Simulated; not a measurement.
# K2GeS2: a trial structure relaxed, part 2 of 2

Where does K2GeS2 go from the start given, ThCr2Si2 type (I4/mmm, No. 139)?

DFT PBE, scalar-relativistic, plane waves, PAW. Earlier steps stand in the parts before.

## 4. Relaxing cell and atoms

The input, input.yaml:

```yaml
crystal:
  lattice:
    - [-2.1158606676, 2.1158606676, 7.3948533942]
    - [2.1158606676, -2.1158606676, 7.3948533942]
    - [2.1158606676, 2.1158606676, -7.3948533942]
  atoms:
    - { symbol: K, position: [0.25, 0.75, 0.5] }
    - { symbol: K, position: [0.75, 0.25, 0.5] }
    - { symbol: Ge, position: [0.0, 0.0, 0.0] }
    - { symbol: S, position: [0.6057096405, 0.6057096405, 0.0] }
    - { symbol: S, position: [0.3942903595, 0.3942903595, 0.0] }
basis:
  ecutwfc: 420
kpoints:
  mp_grid: { grid: [12, 12, 12] }
hamiltonian:
  xc: pbe
scf:
  occupations: { method: gaussian, width: 0.01 }
output:
  forces: true
  stress: true
  eigenvalues: true
relax:
  adjacent_minimum: "off"
  f_tol: 0.01
  max_steps: 80
  cell: { stress_tol: 0.05 }
```

The run is started by

```sh
$ dft run input.yaml --threads 1 --pin off --max-ram 2560MiB --backend cpu --events-out ev --progress --plain --runs-dir out
```

Standard output:

```text
Warning: RAYON_NUM_THREADS=1 ignored (pool sized by the plan → 1); use --threads N
basis.fft_grid_basis auto: the FFT boxes are laid along the combinations [[1, 0, 1], [0, 1, 1], [0, 0, 1]] of the cell's own vectors, 4.232, 4.232 and 7.977 Å long. The dense box has 30×30×54 points. Along the cell's own vectors, as sized, it would have 54×54×54, 3.24 times as many. Of the 16 symmetry operations that the crystal satisfies within crystal.symmetry.tolerance (time reversal apart; of a slab, those that keep its plane) the dense box along the cell's own vectors carries 16, and the one as laid loses 12 of those. basis.fft_grid_basis: typed keeps the cell's own vectors: state it where this run's energies or levels are differenced outside the engine with another run's, or held beside a run that keeps those vectors.
Engine: dft, aarch64-unknown-linux-gnu
Pseudopotentials: kind: paw
Pseudopotential: K, paw, valence charge 9, recommended cutoff 420 eV (normal), K.paw
Pseudopotential: Ge, paw, valence charge 14, recommended cutoff 420 eV (normal), Ge.paw
Pseudopotential: S, paw, valence charge 6, recommended cutoff 420 eV (normal), S.paw
Functional definition: PBE
  parameter kappa = 0.804
  parameter beta = 0.06672455060314922
  exchange = pbe_x(kappa = kappa, mu = beta*pi^2/3)
  correlation = pbe_c(beta = beta)
Crystal: 5 atoms, lattice volume = 132.423 Å³
Basis set: ecut = 420 eV, 2569 PW (Γ), FFT grids on a1+a3, a2+a3, a3, exchange–correlation on 60×60×108 points (8 copies of the dense FFT grid, shifted against one another)
Bands: 27, of which v1, the nominal top of the filled ones, is band 22 counted from 1 (21 counted from 0)
Symmetry: 16 space group operations
Space group: I4/mmm (ITA 139), of the structure as read, at distance tolerance 5.1e-5 Å
k-points: 163 of 1728
Non-local potential: K, projectors of the file, l = 0: 3, l = 1: 2, l = 2: 2
Non-local potential: Ge, projectors of the file, l = 0: 2, l = 1: 2, l = 2: 3, l = 3: 1
Non-local potential: S, projectors of the file, l = 0: 2, l = 1: 2, l = 2: 2
PAW form: soft (Blöchl's): semilocal exchange-correlation on the pseudo side does not see the compensation charge
PAW one-centre angular grid: K, 110 points (default); XC on 64 Gauss nodes
PAW one-centre angular grid: Ge, 590 points (default); XC on 64 Gauss nodes
PAW one-centre angular grid: S, 110 points (default); XC on 64 Gauss nodes
Initial density: superposition of atomic densities (neutral atoms: chi_scale 0, normalization atom), corrected by the library's trained network
Initial wavefunctions: pseudopotential atomic-orbital guess
Functional: x = pbe(κ = 0.804, μ = 0.2195149727645171), c = pbe(β = 0.06672455060314922)
SCF iter   1: F=—  HF=-9174.670172 eV  |F-HF|=—  |Δ(HF+E_count)|=         —  Δρ=2.15e-3  dr2=1.39e-2  ethr=1.77e-3  ⟨swp⟩=9.8  Hψ=22413  notcnv=0
preconditioner: auto → Resta (q_TF=auto, 2.271 Å⁻¹)  ε∞=3.7  [insulator: Δε(μ)=0.091 eV  Ē_g=10.736 eV  σ=0.010 eV  W_gap=1.00  n_scr=32 (ndim 8)  ℏωp=17.7 eV  f_vac=0.015  D(μ)=0.00/eV (n_scr^D=0)  ε∞_Penn≈3.7]
SCF iter   2: F=—  HF=-9174.666165 eV  |F-HF|=—  |Δ(HF+E_count)|=   4.01e-3  Δρ=7.69e-4  dr2=8.05e-4  ethr=3.17e-5  ⟨swp⟩=2.3  Hψ=8475  notcnv=0  defer=162
SCF iter   3: F=—  HF=-9174.666509 eV  |F-HF|=—  |Δ(HF+E_count)|=   3.44e-4  Δρ=3.87e-4  dr2=1.88e-4  ethr=1.83e-6  ⟨swp⟩=2.0  Hψ=8152  notcnv=0  defer=162
SCF iter   4: F=—  HF=-9174.666716 eV  |F-HF|=—  |Δ(HF+E_count)|=   2.07e-4  Δρ=1.29e-4  dr2=2.67e-5  ethr=4.27e-7  ⟨swp⟩=2.0  Hψ=8144  notcnv=0  defer=162
SCF iter   5: F=—  HF=-9174.666742 eV  |F-HF|=—  |Δ(HF+E_count)|=   2.59e-5  Δρ=4.11e-5  dr2=2.41e-6  ethr=6.07e-8  ⟨swp⟩=2.0  Hψ=8144  notcnv=0  defer=162
SCF iter   6: F=—  HF=-9174.666747 eV  |F-HF|=—  |Δ(HF+E_count)|=   4.61e-6  Δρ=1.33e-5  dr2=3.66e-7  ethr=5.48e-9  ⟨swp⟩=2.0  Hψ=7499  notcnv=0  defer=162
SCF iter   7: F=-9174.666747 eV  HF=-9174.666747 eV  |F-HF|=1.09e-8  |Δ(HF+E_count)|=   9.14e-8  Δρ=4.93e-6  dr2=4.69e-8  ethr=2.27e-10  ⟨swp⟩=8.6  Hψ=16709  notcnv=0
SCF 1 converged in 7 iterations: F = -9174.666747 eV  dr2 = 4.69e-8
relax step   1: F+E_penalty+E_count = -9174.66674682 eV  Δ(F+E_penalty+E_count) = +0.000e0 eV  max|allowed force component| = 1.217e-2 eV/Å  Δτ_max = 0.0000 Å  P = +0.078 GPa  Ω = 132.423 Å³  (7 SCF iters, dr2 threshold 1.00e-7 eV, accepted)
Crystal: 5 atoms, lattice volume = 132.668 Å³
Basis set: ecut = 420 eV, 2573 PW (Γ), FFT grids on a1+a3, a2+a3, a3, exchange–correlation on 60×60×108 points (8 copies of the dense FFT grid, shifted against one another)
Initial density: handed on by an earlier stage of this run
Initial wavefunctions: those handed on with the density
iter 1 solved again at ethr=1.05e-6 eV; its pass at ethr=3.10e-3 eV (dr2=4.64e-4 eV) is discarded
SCF iter   1: F=—  HF=-9174.667444 eV  |F-HF|=—  |Δ(HF+E_count)|=         —  Δρ=2.62e-4  dr2=4.46e-4  ethr=1.05e-6  ⟨swp⟩=2.2  Hψ=24927  notcnv=0
preconditioner: auto → Resta (q_TF=auto, 2.270 Å⁻¹)  ε∞=3.7  [insulator: Δε(μ)=0.164 eV  Ē_g=10.756 eV  σ=0.010 eV  W_gap=1.00  n_scr=32 (ndim 8)  ℏωp=17.7 eV  f_vac=0.016  D(μ)=0.00/eV (n_scr^D=0)  ε∞_Penn≈3.7]
SCF iter   2: F=—  HF=-9174.667350 eV  |F-HF|=—  |Δ(HF+E_count)|=   9.38e-5  Δρ=1.08e-4  dr2=4.70e-5  ethr=1.01e-6  ⟨swp⟩=2.0  Hψ=5379  notcnv=0
SCF iter   3: F=—  HF=-9174.667321 eV  |F-HF|=—  |Δ(HF+E_count)|=   2.96e-5  Δρ=4.65e-5  dr2=3.65e-6  ethr=1.07e-7  ⟨swp⟩=2.0  Hψ=5379  notcnv=0
SCF iter   4: F=—  HF=-9174.667322 eV  |F-HF|=—  |Δ(HF+E_count)|=   1.22e-6  Δρ=2.52e-5  dr2=1.00e-6  ethr=8.31e-9  ⟨swp⟩=2.0  Hψ=7661  notcnv=0
SCF iter   5: F=-9174.667321 eV  HF=-9174.667321 eV  |F-HF|=5.30e-9  |Δ(HF+E_count)|=   5.97e-7  Δρ=7.52e-6  dr2=7.60e-8  ethr=5.83e-10  ⟨swp⟩=3.0  Hψ=16439  notcnv=0
the search or the solves at the SCF's close seem to have found levels that the self-consistency loop had missed (the run counts 1). By its estimate they hold under 1e-12 electrons; where the run keeps them, the occupations were computed again with them
SCF 2 converged in 5 iterations: F = -9174.667321 eV  dr2 = 7.60e-8
relax step   2: F+E_penalty+E_count = -9174.66732131 eV  Δ(F+E_penalty+E_count) = -5.745e-4 eV  max|allowed force component| = 1.403e-2 eV/Å  Δτ_max = 0.0033 Å  P = +0.003 GPa  Ω = 132.668 Å³  energy of the carried Pulay correction = -8.686e-6 eV  (5 SCF iters, dr2 threshold 2.57e-7 eV, accepted)
Crystal: 5 atoms, lattice volume = 132.686 Å³
iter 1 solved again at ethr=1.86e-8 eV; its pass at ethr=3.10e-3 eV (dr2=8.20e-6 eV) is discarded
SCF iter   1: F=—  HF=-9174.667362 eV  |F-HF|=—  |Δ(HF+E_count)|=         —  Δρ=6.18e-5  dr2=8.49e-6  ethr=1.86e-8  ⟨swp⟩=3.0  Hψ=24110  notcnv=0
preconditioner: auto → Resta (q_TF=auto, 2.270 Å⁻¹)  ε∞=3.7  [insulator: Δε(μ)=0.156 eV  Ē_g=10.761 eV  σ=0.010 eV  W_gap=1.00  n_scr=32 (ndim 8)  ℏωp=17.7 eV  f_vac=0.016  D(μ)=0.00/eV (n_scr^D=0)  ε∞_Penn≈3.7]
SCF iter   2: F=—  HF=-9174.667345 eV  |F-HF|=—  |Δ(HF+E_count)|=   1.68e-5  Δρ=2.88e-5  dr2=1.03e-6  ethr=1.86e-8  ⟨swp⟩=2.0  Hψ=5322  notcnv=0
SCF iter   3: F=—  HF=-9174.667345 eV  |F-HF|=—  |Δ(HF+E_count)|=   1.76e-7  Δρ=1.07e-5  dr2=2.49e-7  ethr=2.34e-9  ⟨swp⟩=2.0  Hψ=5803  notcnv=0
SCF iter   4: F=—  HF=-9174.667345 eV  |F-HF|=—  |Δ(HF+E_count)|=   2.71e-8  Δρ=2.77e-6  dr2=1.36e-8  ethr=5.66e-10  ⟨swp⟩=2.0  Hψ=7459  notcnv=0
SCF iter   5: F=-9174.667345 eV  HF=-9174.667345 eV  |F-HF|=7.64e-10  |Δ(HF+E_count)|=  4.51e-10  Δρ=1.23e-6  dr2=2.68e-9  ethr=2.80e-11  ⟨swp⟩=4.0  Hψ=13322  notcnv=0
SCF 3 converged in 5 iterations: F = -9174.667345 eV  dr2 = 2.68e-9
relax step   3: F+E_penalty+E_count = -9174.66734458 eV  Δ(F+E_penalty+E_count) = -2.327e-5 eV  max|allowed force component| = 5.072e-3 eV/Å  Δτ_max = 0.0023 Å  P = -0.014 GPa  Ω = 132.686 Å³  energy of the carried Pulay correction = -9.304e-6 eV  (5 SCF iters, dr2 threshold 1.23e-8 eV, accepted)
Initial wavefunctions: pseudopotential atomic-orbital guess (no wavefunctions were taken with the density)
iter 1 solved again at ethr=1.09e-6 eV; its pass at ethr=3.10e-3 eV (dr2=4.77e-4 eV) is discarded
SCF iter   1: F=—  HF=-9174.666810 eV  |F-HF|=—  |Δ(HF+E_count)|=         —  Δρ=1.20e-4  dr2=4.88e-7  ethr=1.09e-6  ⟨swp⟩=2.3  Hψ=31684  notcnv=0
eigensolver tolerance schedule: the retry pair's looser diagonalisation over-reported the residual by 976.97 of it (diagonalisation noise at 0.52 of the residual, at the tolerance the schedule requests for it); recorded, not acted on — ethr = c·dr2/N_el stays at c = 1.0e-1
preconditioner: auto → Resta (q_TF=auto, 2.270 Å⁻¹)  ε∞=3.7  [insulator: Δε(μ)=0.158 eV  Ē_g=10.762 eV  σ=0.010 eV  W_gap=1.00  n_scr=32 (ndim 8)  ℏωp=17.7 eV  f_vac=0.016  D(μ)=0.00/eV (n_scr^D=0)  ε∞_Penn≈3.7]
SCF iter   2: F=—  HF=-9174.667215 eV  |F-HF|=—  |Δ(HF+E_count)|=   4.05e-4  Δρ=6.04e-5  dr2=1.46e-7  ethr=1.11e-9  ⟨swp⟩=2.6  Hψ=9051  notcnv=0
SCF iter   3: F=—  HF=-9174.667336 eV  |F-HF|=—  |Δ(HF+E_count)|=   1.21e-4  Δρ=2.23e-5  dr2=2.03e-8  ethr=3.31e-10  ⟨swp⟩=2.0  Hψ=6778  notcnv=0
SCF iter   4: F=—  HF=-9174.667355 eV  |F-HF|=—  |Δ(HF+E_count)|=   1.89e-5  Δρ=1.40e-6  dr2=1.15e-9  ethr=4.61e-11  ⟨swp⟩=2.0  Hψ=6903  notcnv=0
SCF iter   5: F=—  HF=-9174.667355 eV  |F-HF|=—  |Δ(HF+E_count)|=   5.29e-8  Δρ=3.41e-7  dr2=2.29e-10  ethr=2.62e-12  ⟨swp⟩=2.0  Hψ=7652  notcnv=0
SCF iter   6: F=—  HF=-9174.667355 eV  |F-HF|=—  |Δ(HF+E_count)|=  6.11e-10  Δρ=1.77e-7  dr2=7.06e-11  ethr=1.00e-12  ⟨swp⟩=4.0  Hψ=14672  notcnv=0
SCF iter   7: F=-9174.667355 eV  HF=-9174.667355 eV  |F-HF|=3.64e-12  |Δ(HF+E_count)|=  9.46e-11  Δρ=9.15e-8  dr2=2.24e-11  ethr=1.00e-12  ⟨swp⟩=4.0  Hψ=13210  notcnv=0
SCF 4 converged in 7 iterations: F = -9174.667355 eV  dr2 = 2.24e-11
relax step   4: F+E_penalty+E_count = -9174.66735477 eV  Δ(F+E_penalty+E_count) = -1.019e-5 eV  max|allowed force component| = 5.067e-3 eV/Å  Δτ_max = 0.0000 Å  P = -0.014 GPa  Ω = 132.686 Å³  stress off target by 1.63e-2 GPa  SCF on the basis re-selected at this cell (its energy is not comparable with the rows above)  (7 SCF iters)
basis re-selected at this cell: Δ(F+E_penalty+E_count) = -1.019e-5 eV, ΔP = -0.000 GPa vs the last step (what re-selecting the basis moved, of the pressure what is left beyond the Pulay correction that the steps carried, after the strain that the cell walked since its last selection, with what the two solves' SCF thresholds leave and, on support functions, any second-order correction that the steps lacked; it is no measure of the basis error at this ecutwfc). This SCF's stress stands 1.63e-2 GPa from its target on what of the cell is left free (relax.cell.stress_tol is 5.00e-2 GPa) and its largest allowed force component is 5.07e-3 eV/Å (relax.f_tol is 1.00e-2 eV/Å): within both
SCF converged after 7 iterations
Free energy (F): -9174.667355 eV
Harris-Foulkes:  -9174.667355 eV  (|F-HF|=3.64e-12)
Internal energy: -9174.667355 eV  (E = F + TS)
E sigma→0 (E₀):  -9174.667355 eV
Fermi energy:    5.155213 eV
--- Per-component energies (eV) ---
  E_band       = -396.183621
  E_kinetic    = 828.146673
  E_local      = -3908.974536  (includes V_loc(G=0)·N_el)
  E_nonlocal   = 494.410113
  E_hartree    = 1562.084115
  E_xc         = -538.129765
  E_vxc        = -566.248360  (∫ρ·V_xc dr)
  E_paw        = -4777.155043  (= ΣΔE_a)
  E_vpaw       = -367.686111  (= ΣTr[D̂ρ^β])
  E_aug_tail   = 0.000314  (compensation charges beyond the density's cutoff)
  E_ewald      = -2835.049227
  E_smearing   = -0.000000  (= −TS)
  E_closure    = 0.000000  (closes the sum)
  Σ components = -9174.667355   (vs F -9174.667355, Δ=0.00e0)
--- Forces (eV/Å), atoms counted from 1 ---
  atom   1  K      0.00000000     0.00000000     0.00000000
  atom   2  K      0.00000000     0.00000000     0.00000000
  atom   3  Ge    -0.00000000     0.00000000     0.00000000
  atom   4  S      0.00000000    -0.00000000     0.00506689
  atom   5  S      0.00000000     0.00000000    -0.00506689
  max |Σ_I F_I| component: 1.73e-18 eV/Å
--- Stress (GPa, compression-positive) ---
       -0.012802       0.000000       0.000000
        0.000000      -0.012802       0.000000
        0.000000       0.000000      -0.016344
  P = ⅓ Tr σ = -0.0140 GPa (-0.140 kbar)
--- Band table (eV; the first three rows and the last of 163) ---
  k-point 0: bands = ["-25.5779", "-25.0868", "-20.5456", "-20.5389", "-20.5271", "-20.5265", "-20.5265", "-9.6189", "-9.6189", "-9.1502", "-8.4425", "-8.2858", "-8.2858", "-6.2759", "-5.2423", "-2.2460", "2.9636", "3.5967", "3.5967", "4.2174", "4.6900", "4.6900", "5.9138", "7.7158", "7.7158", "8.2889", "8.7165"]
  k-point 1: bands = ["-25.5615", "-25.1031", "-20.5454", "-20.5390", "-20.5271", "-20.5266", "-20.5265", "-9.6484", "-9.5277", "-9.1200", "-8.4600", "-8.4228", "-8.2748", "-6.2219", "-5.2374", "-2.2866", "2.8559", "3.5057", "3.8630", "4.0306", "4.5942", "4.7390", "6.1450", "7.2751", "7.6334", "8.5344", "8.8272"]
  k-point 2: bands = ["-25.5161", "-25.1474", "-20.5449", "-20.5391", "-20.5269", "-20.5266", "-20.5266", "-9.7250", "-9.2726", "-9.0385", "-8.7746", "-8.5073", "-8.2447", "-6.0857", "-5.2268", "-2.3747", "2.8120", "3.2672", "3.7258", "4.1456", "4.3487", "4.8551", "6.4991", "6.7654", "7.5010", "8.6659", "9.1482"]
  k-point 162: bands = ["-25.5779", "-25.0868", "-20.5456", "-20.5389", "-20.5271", "-20.5265", "-20.5265", "-9.6190", "-9.6190", "-9.1706", "-8.4424", "-8.2858", "-8.2858", "-5.9352", "-5.6133", "-2.2379", "3.3942", "3.7977", "3.7977", "4.2588", "4.3763", "4.3763", "5.2464", "7.5627", "7.8423", "7.8423", "9.1660"]
--- Relaxed structure (3 steps of the walk, 3 accepted, 1 SCFs on fresh bases) ---
  F+E_penalty+E_count = -9174.66735477 eV   max|allowed force component| = 5.067e-3 eV/Å   (the final SCF, on the basis selected at the relaxed cell)
  cell:  # Å, volume = 132.6856 Å³
    - [-2.1134496560035254, 2.1134496560035254, 7.426428432636644]
    - [2.1134496560035254, -2.1134496560035254, 7.426428432636644]
    - [2.1134496560035254, 2.1134496560035254, -7.426428432636644]
  atoms:
    - { symbol: K, position: [0.24999999999999994, 0.7499999999999999, 0.49999999999999994] }
    - { symbol: K, position: [0.7499999999999999, 0.24999999999999994, 0.49999999999999994] }
    - { symbol: Ge, position: [-3.1644880614367295e-36, -1.4222418253648223e-36, -4.5867298868015516e-36] }
    - { symbol: S, position: [0.6057764497192509, 0.6057764497192509, 5.368962890752204e-36] }
    - { symbol: S, position: [0.39422355028074896, 0.39422355028074896, -1.3866857797307019e-36] }
```

It took 1.7 min on 1 thread of Arm Neoverse V2, shared host; peak memory 0.7 GiB.

Step by step:

| step | energy from step 1 (eV/cell) | largest force component (eV/Å) | pressure (GPa) | volume (Å³) |
| --- | --- | --- | --- | --- |
| 1 | 0.0000 | 0.0122 | 0.08 | 132.42 |
| 2 | -0.0006 | 0.0140 | 0.00 | 132.67 |
| 3 | -0.0006 | 0.0051 | -0.01 | 132.69 |
| 4 | -0.0006 | 0.0051 | -0.01 | 132.69 |

Step 1 is the start. Step 4 repeats the geometry before it on a plane-wave basis chosen anew for that cell, so its energy need not be comparable with the rows above.

Lengths and angles in the start's conventional setting:

|  | before | after | change |
| --- | --- | --- | --- |
| a (Å) | 4.232 | 4.227 | -0.1 % |
| b (Å) | 4.232 | 4.227 | -0.1 % |
| c (Å) | 14.790 | 14.853 | +0.4 % |
| volume (Å³/atom) | 26.48 | 26.54 | +0.2 % |
| shortest distance (Å) | 2.992 | 2.989 | -0.1 % |
| space group (0.01 Å) | I4/mmm | I4/mmm | same |

The run keeps the 16 symmetry operations of the start, so it could not have lowered the symmetry.

## 5. Changed: occupations.method tetrahedron_uncorrected, accuracy low, ecutwfc left out, width left out

The input, input.yaml:

```yaml
crystal:
  lattice:
    - [-2.113449656, 2.113449656, 7.4264284326]
    - [2.113449656, -2.113449656, 7.4264284326]
    - [2.113449656, 2.113449656, -7.4264284326]
  atoms:
    - { symbol: K, position: [0.25, 0.75, 0.5] }
    - { symbol: K, position: [0.75, 0.25, 0.5] }
    - { symbol: Ge, position: [0.0, 0.0, 0.0] }
    - { symbol: S, position: [0.6057764497, 0.6057764497, 0.0] }
    - { symbol: S, position: [0.3942235503, 0.3942235503, 0.0] }
kpoints:
  mp_grid: { grid: [12, 12, 12] }
hamiltonian:
  xc: pbe
scf:
  occupations: { method: tetrahedron_uncorrected }
output:
  forces: true
  eigenvalues: true
  stress: true
accuracy: low
```

The run is started by

```sh
$ dft run input.yaml --threads 1 --pin off --max-ram 2560MiB --backend cpu --events-out ev --progress --plain --runs-dir out
```

Standard output, shortened:

```text
Warning: RAYON_NUM_THREADS=1 ignored (pool sized by the plan → 1); use --threads N
[...]
[... 5 set-up lines as earlier in the session ...]
[...]
Crystal: 5 atoms, lattice volume = 132.686 Å³
[...]
  atom   2  K     -0.00000000    -0.00000000     0.00000000
  atom   3  Ge     0.00000000    -0.00000000     0.00000000
  atom   4  S      0.00000000     0.00000000     0.00506013
  atom   5  S     -0.00000000     0.00000000    -0.00506013
[...]
--- Stress (GPa, compression-positive) ---
       -0.012751       0.000000       0.000000
        0.000000      -0.012751       0.000000
        0.000000       0.000000      -0.016333
  P = ⅓ Tr σ = -0.0139 GPa (-0.139 kbar)
--- Band table (eV; the first three rows and the last of 163) ---
[... band rows left out ...]
[...]
```

Wall time 24 s (1 thread of Arm Neoverse V2, shared host); peak memory 0.65 GiB.

| run | ending | energy change | pressure (GPa) | gap (eV) | force (eV/Å) | cycles | time |
| --- | --- | --- | --- | --- | --- | --- | --- |
| step 4 | converged | 0 | 0.0 | 0.16 | 0.01 | - | 1.7 min |
| variant | converged | 0.0 meV/atom (σ→0) | 0.0 | 0.16 | 0.01 | 7 | 24 s |

The changed input (smearing and accuracy level) leaves the energy the same to the digits printed.

## 6. Results

What follows sums up all 2 parts. Changes of volume or cell count from the first structure of part 1.

Formation energies count from the elements, computed with the same settings in runs not shown here.

```
                          quantity                                                                       value
               cell (conventional)  a = 4.227 Å, b = 4.227 Å, c = 14.853 Å, α = 90.00°, β = 90.00°, γ = 90.00°
                       space group                                                            I4/mmm (No. 139)
                            volume                                                               26.54 Å³/atom
                   gap on the mesh                                                                     0.16 eV
formation energy from the elements                                                              +0.000 eV/atom
```

**Reading.** The space group stayed I4/mmm, and from the first guess the volume went from 26.09 to 26.54 Å³/atom. Its formation energy is near zero.
